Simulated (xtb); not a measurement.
# CH9FGeSi2 (SMILES F[SiH]([GeH3])C[SiH3]): GFN1-xTB

Aim: a geometry optimisation of CH9FGeSi2. 

The calculation is run with xtb 6.7.1.

8 further runs of the same task are left out: 8 set aside as unsound or not needed.

## 1. Starting point

CH9FGeSi2 has 14 atoms, charge 0, and is taken as a singlet. SMILES: `F[SiH]([GeH3])C[SiH3]`. The shape comes from GFN2-xTB, which is rough for such elements, and wasn't checked as a minimum. This is one conformer, not always the lowest. The run starts from this shape.

Bond lengths: F1–Si2 1.621 Å, Si2–Ge3 2.326 Å, Si2–C4 1.892 Å, C4–Si5 1.900 Å, Si2–H6 1.460 Å, Ge3–H7 1.498 Å, Ge3–H8 1.500 Å, Ge3–H9 1.499 Å, C4–H10 1.091 Å, C4–H11 1.090 Å, Si5–H12 1.467 Å, Si5–H13 1.465 Å, Si5–H14 1.465 Å. Some angles: F1–Si2–Ge3 106.9°, F1–Si2–C4 107.3°, Ge3–Si2–C4 112.8°, Si2–C4–Si5 114.4°, F1–Si2–H6 102.3°, Ge3–Si2–H6 114.1°, C4–Si2–H6 112.5°, Si2–Ge3–H7 114.0°, Si2–Ge3–H8 115.8°, Si2–Ge3–H9 115.2°.

## 2. A geometry optimisation at GFN1-xTB

File start.xyz:

```xyz
14

F     -2.151340     1.637140     0.524450
Si    -0.645590     1.043470     0.443050
Ge    -0.462980    -0.568600     2.109870
C     -0.413090     0.331190    -1.294760
Si     1.295880    -0.439750    -1.604040
H      0.169740     2.232550     0.671960
H      0.930260    -1.080120     2.313990
H     -1.267520    -1.817890     1.902090
H     -0.871250    -0.119480     3.480500
H     -1.176410    -0.429210    -1.468730
H     -0.594100     1.115590    -2.029420
H      1.513930    -1.528290    -0.645660
H      2.326830     0.587040    -1.431850
H      1.345630    -0.963640    -2.971450
```

The run is started by

```console
$ xtb --chrg 0 -o vtight --gfn1 -P 1 -- start.xyz > xtb.out 2> xtb.err
```

The log of the run:

```text
* xtb version 6.7.1
[...]
[WARNING] Please study the warnings concerning your input carefully
-1- prog_main_parseArguments: The use of '--gfn1' is discouraged, please use '--gfn 1' next time
########################################################################
[...]
          :  # basis functions                  56          :
[...]
          :  # electrons                        32          :
[...]
          :  Hamiltonian                  GFN1-xTB          :
[...]
          :  net charge                          0          :
          :  unpaired electrons                  0          :
[...]
   *** convergence criteria satisfied after 12 iterations ***
[...]
   *** GEOMETRY OPTIMIZATION CONVERGED AFTER 26 ITERATIONS ***
[...]
   *** convergence criteria satisfied after 3 iterations ***
[...]
         ::                     SUMMARY                     ::
         :::::::::::::::::::::::::::::::::::::::::::::::::::::
         :: total energy             -17.566227985222 Eh    ::
         :: gradient norm              0.000087921907 Eh/a0 ::
         :: HOMO-LUMO gap              4.393097730294 eV    ::
         ::.................................................::
         :: SCC energy               -17.690414449849 Eh    ::
         :: -> electrostatic           0.034766070971 Eh    ::
         :: repulsion energy           0.129896867272 Eh    ::
         :: dispersion energy         -0.005710402645 Eh    ::
         :: halogen bond corr.         0.000000000000 Eh    ::
         :: add. restraining           0.000000000000 Eh    ::
         :: total charge               0.000000000000 e     ::
         :::::::::::::::::::::::::::::::::::::::::::::::::::::
[...]
        16        2.0000           -0.4277660             -11.6401 (HOMO)
        17                         -0.2663226              -7.2470 (LUMO)
[...]
     #   Z sym  total        # sym  WBO       # sym  WBO       # sym  WBO
 ---------------------------------------------------------------------------
     1   9 F    1.354 --     2 Si   1.284
     2  14 Si   4.401 --     1 F    1.284     4 C    0.977     3 Ge   0.913
                             6 H    0.868     5 Si   0.123
     3  32 Ge   3.917 --     7 H    0.915     2 Si   0.913     8 H    0.911
                             9 H    0.911
     4   6 C    3.949 --     5 Si   1.061     2 Si   0.977    11 H    0.883
                            10 H    0.877
     5  14 Si   4.104 --     4 C    1.061    14 H    0.931    13 H    0.919
                            12 H    0.903     2 Si   0.123
     6   1 H    0.995 --     2 Si   0.868
     7   1 H    0.993 --     3 Ge   0.915
     8   1 H    0.994 --     3 Ge   0.911
     9   1 H    0.991 --     3 Ge   0.911
[...]
          | TOTAL ENERGY              -17.566227985222 Eh   |
          | GRADIENT NORM               0.000087921907 Eh/α |
          | HOMO-LUMO GAP               4.393097730294 eV   |
           -------------------------------------------------
[...]
```

Standard error:

```text
normal termination of xtb
```

It also wrote xtbopt.xyz:

```text
14
 energy: -17.566227985222 gnorm: 0.000087921907 xtb: 6.7.1
F           -2.40929867262457        1.34812468798361        0.47457764508528
Si          -0.85285636274190        1.02369817584645        0.37291811788585
Ge          -0.31774011180862       -0.50493507703467        2.10032930498338
C           -0.43150599892319        0.35442026774522       -1.37500492429165
Si           1.26759334767488       -0.47900531350131       -1.48874595399845
H           -0.21533773129876        2.32710911151532        0.56328339590820
H            1.15313760602666       -0.65122700884046        2.36052179580545
H           -0.77299632827516       -1.91886619030282        1.88224250695015
H           -0.87451696896493       -0.15880255010784        3.44978561191405
H           -1.20135869224606       -0.37688042127992       -1.68192400126160
H           -0.51525571514753        1.17305454511134       -2.11032969741347
H            1.28632888284727       -1.68692394798772       -0.66303442955734
H            2.32947126175201        0.40450958138797       -1.02249666200685
H            1.55432548372977       -0.85427586053735       -2.86212271000425
```

It took 1.3 s on 1 thread of Intel Xeon at 2.50GHz (Skylake/Cascade Lake), shared host.

The path in brief:

```
step  energy from the first frame kept (eV)
   0                                 0.0000
   2                                -0.0417
   4                                -0.0455
   6                                -0.0463
   8                                -0.0474
  10                                -0.0487
  12                                -0.0507
  14                                -0.0530
  16                                -0.0539
  18                                -0.0541
  20                                -0.0542
  22                                -0.0542
  24                                -0.0542
  25                                -0.0542
```

After the run. Bond lengths: F1–Si2 1.593 Å, Si2–Ge3 2.368 Å, Si2–C4 1.919 Å, C4–Si5 1.896 Å, Si2–H6 1.463 Å, Ge3–H7 1.501 Å, Ge3–H8 1.501 Å, Ge3–H9 1.500 Å, C4–H10 1.105 Å, C4–H11 1.104 Å, Si5–H12 1.463 Å, Si5–H13 1.458 Å, Si5–H14 1.452 Å. Some angles: F1–Si2–Ge3 107.8°, F1–Si2–C4 110.1°, Ge3–Si2–C4 112.9°, Si2–C4–Si5 113.9°, F1–Si2–H6 103.6°, Ge3–Si2–H6 112.4°, C4–Si2–H6 109.5°, Si2–Ge3–H7 114.3°, Si2–Ge3–H8 115.7°, Si2–Ge3–H9 115.0°.

## 3. Results

At GFN1-xTB:

| quantity | value |
| --- | --- |
| total energy at the end | -17.56623 Eh |
| dipole moment | 2.31 D |
| HOMO energy | -11.64 eV |
| LUMO energy | -7.25 eV |
| HOMO–LUMO gap | 4.39 eV |
| dispersion energy | -14.99 kJ/mol |

In words: At the final geometry: Bond lengths: F1–Si2 1.593 Å, Si2–Ge3 2.368 Å, Si2–C4 1.919 Å, C4–Si5 1.896 Å, Si2–H6 1.463 Å, Ge3–H7 1.501 Å, Ge3–H8 1.501 Å, Ge3–H9 1.500 Å, C4–H10 1.105 Å, C4–H11 1.104 Å, Si5–H12 1.463 Å, Si5–H13 1.458 Å, Si5–H14 1.452 Å. Some angles: F1–Si2–Ge3 107.8°, F1–Si2–C4 110.1°, Ge3–Si2–C4 112.9°, Si2–C4–Si5 113.9°, F1–Si2–H6 103.6°, Ge3–Si2–H6 112.4°, C4–Si2–H6 109.5°, Si2–Ge3–H7 114.3°, Si2–Ge3–H8 115.7°, Si2–Ge3–H9 115.0°. The optimisation took 26 steps and changed the energy by -0.054 eV.
